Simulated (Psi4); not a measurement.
# WO3 (SMILES [O]=[W](=[O])=[O]) at wB97X-V/def2-SVPD (core potential)

Aim: the vertical singlet–triplet gap of WO3 at wB97X-V/def2-SVPD (core potential), from 2 runs. 

The results are computed with Psi4 1.11.

1 further run of the same task is left out (set aside as unsound or not needed).

### Step 1. Starting point

The species is WO3 (4 atoms), meant as a singlet with charge 0. SMILES: `[O]=[W](=[O])=[O]`. Geometry: relaxed at PBE0-D4/def2-TZVP.

Bond lengths: O1–W2 1.716 Å, W2–O3 1.716 Å, W2–O4 1.716 Å. Angles: O1–W2–O3 107.5°, O1–W2–O4 107.5°, O3–W2–O4 107.5°.

### Step 2. A single-point energy at wB97X-V/def2-SVPD (core potential)

The input, calc.dat:

```
memory 1.6 GB

molecule {
  0 1
  O
  W 1 1.715504
  O 2 1.715513 1 107.4768
  O 2 1.715576 1 107.47451 3 -115.41534
  symmetry c1
  no_reorient
  no_com
}

set basis def2-SVPD
set puream true
set e_convergence 1e-09
set d_convergence 1e-08
set scf_type pk
set dft_radial_points 99
set dft_spherical_points 590

e_tot = energy("wb97x-v")
```

Launch:

```bash
$ psi4 -n 1 calc.dat calc.out
```

calc.out:

```text
[...]
    !!!  WARNING: ECP capability is in beta. Please check occupations closely.  !!!
[...]
  Running in c1 symmetry.
[...]
  Nuclear repulsion =  140.368912315718376
[...]
  Multiplicity = 1
[...]
  Nalpha       = 19
  Nbeta        = 19
[...]
    Number of basis functions: 104
[...]
   @RKS iter   1:  -291.50273171674070   -4.28640e-01   1.46485e-02 ADIIS/DIIS
[...]
   @RKS iter  18:  -292.53917045290513   -1.30740e-12   3.49250e-09 DIIS
[...]
    Orbital Energies [Eh]
    ---------------------
    Doubly Occupied:
       1A    -19.250950     2A    -19.250950     3A    -19.250940
       4A     -3.218441     5A     -1.872058     6A     -1.872049
       7A     -1.867512     8A     -1.058922     9A     -1.036014
      10A     -1.036005    11A     -0.553858    12A     -0.553853
      13A     -0.528603    14A     -0.523989    15A     -0.523972
      16A     -0.456730    17A     -0.428270    18A     -0.428268
      19A     -0.420237
[...]
  @RKS Final Energy:  -292.53917045290513
   => Energetics <=
    Nuclear Repulsion Energy =            140.3689123157183758
    One-Electron Energy =                -702.3999080812664033
    Two-Electron Energy =                 292.3995518706602752
    DFT Exchange-Correlation Energy =     -23.0565526991165406
    Empirical Dispersion Energy =           0.0000000000000000
    VV10 Nonlocal Energy =                  0.1488261410991533
    Total Energy =                       -292.5391704529051253
[...]
 Multipole Moments:
 ------------------------------------------------------------------------------------
     Multipole            Electronic (a.u.)      Nuclear  (a.u.)        Total (a.u.)
 ------------------------------------------------------------------------------------
 L = 1.  Multiply by 2.5417464519 to convert [e a0] to [Debye]
 Dipole X            :         16.8635593          -15.0251265            1.8384328
 Dipole Y            :         10.6565460           -9.4948555            1.1616905
 Dipole Z            :          7.8170874           -6.9649381            0.8521493
 Magnitude           :                                                    2.3357051
[...]
```

Run time: 60 s. Hardware: 1 thread of AMD EPYC 9B14 (Zen 4), shared host; peak memory 0.76 GiB.

### Step 3. The triplet at the same level

The input, run_ase.py:

```python
import numpy as np
from ase.calculators.psi4 import Psi4
from ase import Atoms

mol = Atoms(['O', 'W', 'O', 'O'], positions=[
    [-0.237500, 0.265200, 1.555000],
    [-0.366400, -0.283700, -0.065200],
    [1.071700, -1.143300, -0.433900],
    [-0.412200, 1.101500, -1.076300],
])
calc = Psi4(atoms=mol, method='wb97x-v', basis='def2-SVPD', memory='1600MB', num_threads=1, charge=0, multiplicity=3, label='o3w', reference='uks')
calc.psi4.set_options({'puream': True, 'e_convergence': 1e-09, 'd_convergence': 1e-08, 'scf_type': 'pk', 'dft_radial_points': 99, 'dft_spherical_points': 590, 'maxiter': 100})
mol.calc = calc

print(f'energy: {mol.get_potential_energy():.6f} eV')
```

Launch:

```bash
$ python run_ase.py
```

o3w.dat:

```text
[...]
    !!!  WARNING: ECP capability is in beta. Please check occupations closely.  !!!
[...]
  Running in c1 symmetry.
[...]
  Nuclear repulsion =  140.368928856597250
[...]
  Multiplicity = 3
[...]
  Nalpha       = 20
  Nbeta        = 18
[...]
    Number of basis functions: 104
[...]
   @UKS iter   1:  -291.72271283466699   -8.03193e-01   1.21652e-02 ADIIS/DIIS
[...]
   @UKS iter  36:  -292.45844723760905   -3.92788e-11   9.43742e-09 DIIS
[...]
   @S^2 Observed:                2.042261396E+00
[...]
    Orbital Energies [Eh]
    ---------------------
    Alpha Occupied:
       1A    -19.323477     2A    -19.323387     3A    -19.249868
       4A     -3.211398     5A     -1.877530     6A     -1.868995
       7A     -1.854505     8A     -1.129494     9A     -1.111025
      10A     -1.040081    11A     -0.626781    12A     -0.592035
      13A     -0.570057    14A     -0.564236    15A     -0.552810
      16A     -0.536679    17A     -0.485630    18A     -0.462343
      19A     -0.448568    20A     -0.342796
    Alpha Virtual:
      21A     -0.004159    22A      0.003220    23A      0.039288
      24A      0.064722    25A      0.073905    26A      0.080130
[...]
  @UKS Final Energy:  -292.45844723760905
   => Energetics <=
    Nuclear Repulsion Energy =            140.3689288565972504
    One-Electron Energy =                -701.4187836611927196
    Two-Electron Energy =                 291.4720573835989512
    DFT Exchange-Correlation Energy =     -23.0290767121525164
    Empirical Dispersion Energy =           0.0000000000000000
    VV10 Nonlocal Energy =                  0.1484268955400018
    Total Energy =                       -292.4584472376090503
[...]
 Multipole Moments:
 ------------------------------------------------------------------------------------
     Multipole            Electronic (a.u.)      Nuclear  (a.u.)        Total (a.u.)
 ------------------------------------------------------------------------------------
 L = 1.  Multiply by 2.5417464519 to convert [e a0] to [Debye]
 Dipole X            :        -16.5855710           15.4639477           -1.1216234
 Dipole Y            :        -11.0618650           10.9229633           -0.1389017
 Dipole Z            :         -2.4141071            2.4438161            0.0297090
 Magnitude           :                                                    1.1305818
[...]
```

Standard output:

```text
energy: -7958.199704 eV
```

Run time: 2.2 min. Hardware: 1 thread of AMD EPYC 9B14 (Zen 4), shared host; peak memory 0.77 GiB.

### Step 4. Results

Level: wB97X-V/def2-SVPD (core potential).

| quantity | value |
| --- | --- |
| singlet: total energy | -292.53917 Eh |
| singlet: dipole moment | 5.94 D |
| singlet: HOMO energy | -11.44 eV |
| singlet: LUMO energy | -2.93 eV |
| singlet: HOMO–LUMO gap | 8.50 eV |
| triplet: total energy | -292.45845 Eh |
| triplet: dipole moment | 2.87 D |
| triplet: HOMO energy (highest over α and β) | -9.33 eV |
| triplet: LUMO energy (lowest over α and β) | -5.11 eV |
| triplet: ⟨S²⟩ | 2.042 |
| vertical energy of the triplet above the singlet | 2.197 eV |

**Reading.** At this shape the triplet lies 2.20 eV (212 kJ/mol) above the singlet.
